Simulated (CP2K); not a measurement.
# PBE/DZVP-MOLOPT-SR-GTH (core potential) run of C2H7NSi (SMILES C=NC[SiH3])

Aim: the energy change on altering one bond length of C2H7NSi at PBE/DZVP-MOLOPT-SR-GTH (core potential), from 2 runs. 

The calculation is run with CP2K 2026.2.

**1. The structure to begin with**

C2H7NSi: 11 atoms, total charge 0, spin state singlet. SMILES: `C=NC[SiH3]`. Geometry: relaxed at PBE0-D4/def2-TZVP. This is one conformer, not always the lowest.

Bond lengths: C1–N2 1.259 Å, N2–C3 1.436 Å, C3–Si4 1.892 Å, C1–H5 1.089 Å, C1–H6 1.099 Å, C3–H7 1.095 Å, C3–H8 1.102 Å, Si4–H9 1.487 Å, Si4–H10 1.484 Å, Si4–H11 1.488 Å. Some angles: C1–N2–C3 118.6°, N2–C3–Si4 109.5°, N2–C1–H5 119.2°, N2–C1–H6 123.3°, N2–C3–H7 109.0°, N2–C3–H8 113.6°, Si4–C3–H7 106.9°, Si4–C3–H8 109.5°, C3–Si4–H9 109.5°, C3–Si4–H10 110.5°.

**2. The energy at PBE/DZVP-MOLOPT-SR-GTH (core potential)**

The input, qs.inp:

```
&GLOBAL
  PROJECT qs
  RUN_TYPE ENERGY
  PRINT_LEVEL MEDIUM
&END GLOBAL
&FORCE_EVAL
  METHOD QUICKSTEP
  &DFT
    BASIS_SET_FILE_NAME BASIS_MOLOPT
    POTENTIAL_FILE_NAME GTH_POTENTIALS
    &QS
      METHOD GPW
      EPS_DEFAULT 1.0E-10
    &END QS
    &MGRID
      CUTOFF 400
      REL_CUTOFF 50
      NGRIDS 4
    &END MGRID
    &POISSON
      PERIODIC NONE
      POISSON_SOLVER MULTIPOLE
    &END POISSON
    &SCF
      SCF_GUESS ATOMIC
      EPS_SCF 1.0E-06
      MAX_SCF 100
      ADDED_MOS 10
      &DIAGONALIZATION
        ALGORITHM STANDARD
      &END DIAGONALIZATION
      &MIXING
        METHOD BROYDEN_MIXING
        ALPHA 0.3
        NBUFFER 8
      &END MIXING
    &END SCF
    &XC
      &XC_FUNCTIONAL PBE
      &END XC_FUNCTIONAL
    &END XC
    &PRINT
      &MOMENTS
        PERIODIC F
        REFERENCE COM
        MAX_MOMENT 1
      &END MOMENTS
      &MO ON
        ENERGIES T
        OCCUPATION_NUMBERS T
        NDIGITS 6
        &EACH
          QS_SCF 0
        &END EACH
        ADD_LAST NUMERIC
      &END MO
      &HIRSHFELD OFF
      &END HIRSHFELD
    &END PRINT
  &END DFT
  &SUBSYS
    &CELL
      ABC 9.9 12.2 10.3
      PERIODIC NONE
    &END CELL
    &COORD
      UNIT bohr
      C     -1.2082909     3.5324650     0.6876713
      N     -1.8870805     1.3475637     0.0340151
      C     -0.5650281    -0.7880158     1.0631599
      Si     1.3347136    -2.3761416    -1.5168832
      H     -2.1654372     5.1655664    -0.1194307
      H      0.3153953     3.8909461     2.0533764
      H     -1.9462289    -2.1758307     1.7345796
      H      0.6901280    -0.3055687     2.6541203
      H      3.2684703    -0.5882717    -2.4942495
      H     -0.3397728    -3.1804091    -3.6178807
      H      2.6265303    -4.6300180    -0.4391724
    &END COORD
    &TOPOLOGY
      &CENTER_COORDINATES
      &END CENTER_COORDINATES
    &END TOPOLOGY
    &KIND C
      BASIS_SET DZVP-MOLOPT-SR-GTH-q4
      POTENTIAL GTH-PBE-q4
    &END KIND
    &KIND N
      BASIS_SET DZVP-MOLOPT-SR-GTH-q5
      POTENTIAL GTH-PBE-q5
    &END KIND
    &KIND Si
      BASIS_SET DZVP-MOLOPT-SR-GTH-q4
      POTENTIAL GTH-PBE-q4
    &END KIND
    &KIND H
      BASIS_SET DZVP-MOLOPT-SR-GTH-q1
      POTENTIAL GTH-PBE-q1
    &END KIND
  &END SUBSYS
&END FORCE_EVAL
```

Launch:

```sh
$ OMP_NUM_THREADS=1 cp2k.psmp -i qs.inp > qs.out 2>&1
```

The log of the run, shortened:

```text
CP2K| version string:                                       CP2K version 2026.2
[...]
 GLOBAL| Method name                                                        CP2K
[...]
 GLOBAL| Run type                                                         ENERGY
[...]
 DFT| Spin restricted Kohn-Sham (RKS) calculation                            RKS
 DFT| Multiplicity                                                             1
[...]
 DFT| Charge                                                                   0
[...]
 FUNCTIONAL| PBE:
 QS| Method:                                                                 GPW
[...]
 QS| Density cutoff [a.u.]:                                                200.0
[...]
 QS| Relative density cutoff [a.u.]:                                        25.0
[...]
                             - Atoms:                                         11
[...]
                             - Spherical basis functions:                     87
[...]
 Number of electrons:                                                         24
[...]
     1 NoMix/Diag. 0.30E+00    1.8     1.20836272       -28.2866883527 -2.83E+01
[...]
    20 Broy./Diag. 0.30E+00    2.3     0.00000084       -29.3451043721 -1.82E-06
  *** SCF run converged in    20 steps ***
[...]
  Overlap energy of the core charge distribution:               0.00000169561653
  Self energy of the core charge distribution:                -71.65194483350258
  Core Hamiltonian energy:                                     21.34434746933321
  Hartree energy:                                              30.65044838555637
  Exchange-correlation energy:                                 -9.68795708906574
  Total energy:                                               -29.34510437206221
[...]
                     Mulliken Population Analysis
 #  Atom  Element  Kind  Atomic population                           Net charge
       1     C        1          4.005699                             -0.005699
       2     N        2          5.121470                             -0.121470
       3     C        1          4.294060                             -0.294060
       4     Si       3          4.041738                             -0.041738
       5     H        4          0.937498                              0.062502
       6     H        4          0.942362                              0.057638
       7     H        4          0.905227                              0.094773
       8     H        4          0.917821                              0.082179
       9     H        4          0.945507                              0.054493
      10     H        4          0.943599                              0.056401
      11     H        4          0.945018                              0.054982
 # Total charge                             24.000000                  0.000000
[...]
  Dipole moment [Debye]
    X=  0.8995607E+00 Y=  0.3565548E+00 Z=  0.1136661E+01  Total=      1.4927623
 ENERGY| Total FORCE_EVAL ( QS ) energy [hartree]            -29.345104372062210
[...]
```

It took 47 s on 1 thread of AMD EPYC 7R32 (Zen 2), shared host; peak memory 1.7 GiB.

**3. The distorted shape, same level**

The input, qs.inp:

```
&GLOBAL
 PROJECT qs
 RUN_TYPE ENERGY
 PRINT_LEVEL MEDIUM
&END GLOBAL

&FORCE_EVAL
 METHOD QS
 &DFT
  BASIS_SET_FILE_NAME BASIS_MOLOPT
  POTENTIAL_FILE_NAME GTH_POTENTIALS
  &QS
   METHOD GPW
   EPS_DEFAULT 1.0E-10
  &END QS
  &MGRID
   CUTOFF 400
   REL_CUTOFF 50
   NGRIDS 4
  &END MGRID
  &POISSON
   PERIODIC NONE
   POISSON_SOLVER MULTIPOLE
  &END POISSON
  &SCF
   SCF_GUESS ATOMIC
   EPS_SCF 1.0E-06
   MAX_SCF 80
   ADDED_MOS 10
   &DIAGONALIZATION
    ALGORITHM STANDARD
   &END DIAGONALIZATION
   &MIXING
    METHOD BROYDEN_MIXING
    ALPHA 0.3
    NBUFFER 8
   &END MIXING
  &END SCF
  # functional
  &XC
   &XC_FUNCTIONAL PBE
   &END XC_FUNCTIONAL
  &END XC
  # extra output
  &PRINT
   &MOMENTS
    PERIODIC F
    REFERENCE COM
    MAX_MOMENT 1
   &END MOMENTS
   &MO ON
    ENERGIES T
    OCCUPATION_NUMBERS T
    NDIGITS 6
    &EACH
     QS_SCF 0
    &END EACH
    ADD_LAST NUMERIC
   &END MO
   &HIRSHFELD OFF
   &END HIRSHFELD
  &END PRINT
 &END DFT
 &SUBSYS
  &CELL
   ABC 9.9 12.2 10.5
   PERIODIC NONE
  &END CELL
  &COORD
   C     -0.506460     1.933152     0.530701
   N     -0.865660     0.776952     0.184801
   C     -0.166060    -0.353148     0.729401
   Si     0.839240    -1.193548    -0.635899
   H     -1.012960     2.797352     0.103601
   H      0.299840     2.122852     1.253401
   H     -0.896960    -1.087548     1.084701
   H      0.498140    -0.097848     1.571301
   H      1.862540    -0.247448    -1.153099
   H     -0.179800    -1.683000    -1.914500
   H      1.522840    -2.386248    -0.065599
  &END COORD
  &TOPOLOGY
   &CENTER_COORDINATES
   &END CENTER_COORDINATES
  &END TOPOLOGY
  &KIND C
   BASIS_SET DZVP-MOLOPT-SR-GTH-q4
   POTENTIAL GTH-PBE-q4
  &END KIND
  &KIND N
   BASIS_SET DZVP-MOLOPT-SR-GTH-q5
   POTENTIAL GTH-PBE-q5
  &END KIND
  &KIND Si
   BASIS_SET DZVP-MOLOPT-SR-GTH-q4
   POTENTIAL GTH-PBE-q4
  &END KIND
  &KIND H
   BASIS_SET DZVP-MOLOPT-SR-GTH-q1
   POTENTIAL GTH-PBE-q1
  &END KIND
 &END SUBSYS
&END FORCE_EVAL
```

Launch:

```sh
$ OMP_NUM_THREADS=1 cp2k.psmp -i qs.inp > qs.out 2>&1
```

The log of the run, shortened:

```text
CP2K| version string:                                       CP2K version 2026.2
[...]
 GLOBAL| Method name                                                        CP2K
[...]
 GLOBAL| Run type                                                         ENERGY
[...]
 DFT| Spin restricted Kohn-Sham (RKS) calculation                            RKS
 DFT| Multiplicity                                                             1
[...]
 DFT| Charge                                                                   0
[...]
 FUNCTIONAL| PBE:
 QS| Method:                                                                 GPW
[...]
 QS| Density cutoff [a.u.]:                                                200.0
[...]
 QS| Relative density cutoff [a.u.]:                                        25.0
[...]
                             - Atoms:                                         11
[...]
                             - Spherical basis functions:                     87
[...]
 Number of electrons:                                                         24
[...]
     1 NoMix/Diag. 0.30E+00    1.8     1.14990489       -28.2654080749 -2.83E+01
[...]
    20 Broy./Diag. 0.30E+00    2.3     0.00000050       -29.3321926368 -6.39E-06
  *** SCF run converged in    20 steps ***
[...]
  Overlap energy of the core charge distribution:               0.00000168632596
  Self energy of the core charge distribution:                -71.65194483350258
  Core Hamiltonian energy:                                     21.25118433790565
  Hartree energy:                                              30.71759568960050
  Exchange-correlation energy:                                 -9.64902951713773
  Total energy:                                               -29.33219263680821
[...]
  Dipole moment [Debye]
    X=  0.9072011E+00 Y=  0.4128306E+00 Z=  0.1211132E+01  Total=      1.5685295
 ENERGY| Total FORCE_EVAL ( QS ) energy [hartree]            -29.332192636808209
[...]
```

It took 47 s on 1 thread of AMD EPYC 7R32 (Zen 2), shared host; peak memory 1.7 GiB.

**4. Summary of results**

At PBE/DZVP-MOLOPT-SR-GTH (core potential):

| quantity | value |
| --- | --- |
| first shape: total energy | -29.34510 Eh |
| first shape: dipole moment | 1.49 D |
| first shape: HOMO energy | -5.82 eV |
| first shape: LUMO energy | -1.35 eV |
| first shape: HOMO–LUMO gap | 4.47 eV |
| distorted shape: total energy | -29.33219 Eh |
| distorted shape: dipole moment | 1.57 D |
| distorted shape: HOMO energy | -5.84 eV |
| distorted shape: LUMO energy | -1.36 eV |
| distorted shape: HOMO–LUMO gap | 4.47 eV |
| energy change with the Si4–H10 bond stretched from 1.484 to 1.707 Å | 0.351 eV |

With the Si4–H10 bond stretched from 1.484 to 1.707 Å the energy rises by 0.35 eV (33.9 kJ/mol). The first shape isn't relaxed at this level, so the change isn't measured from a minimum.
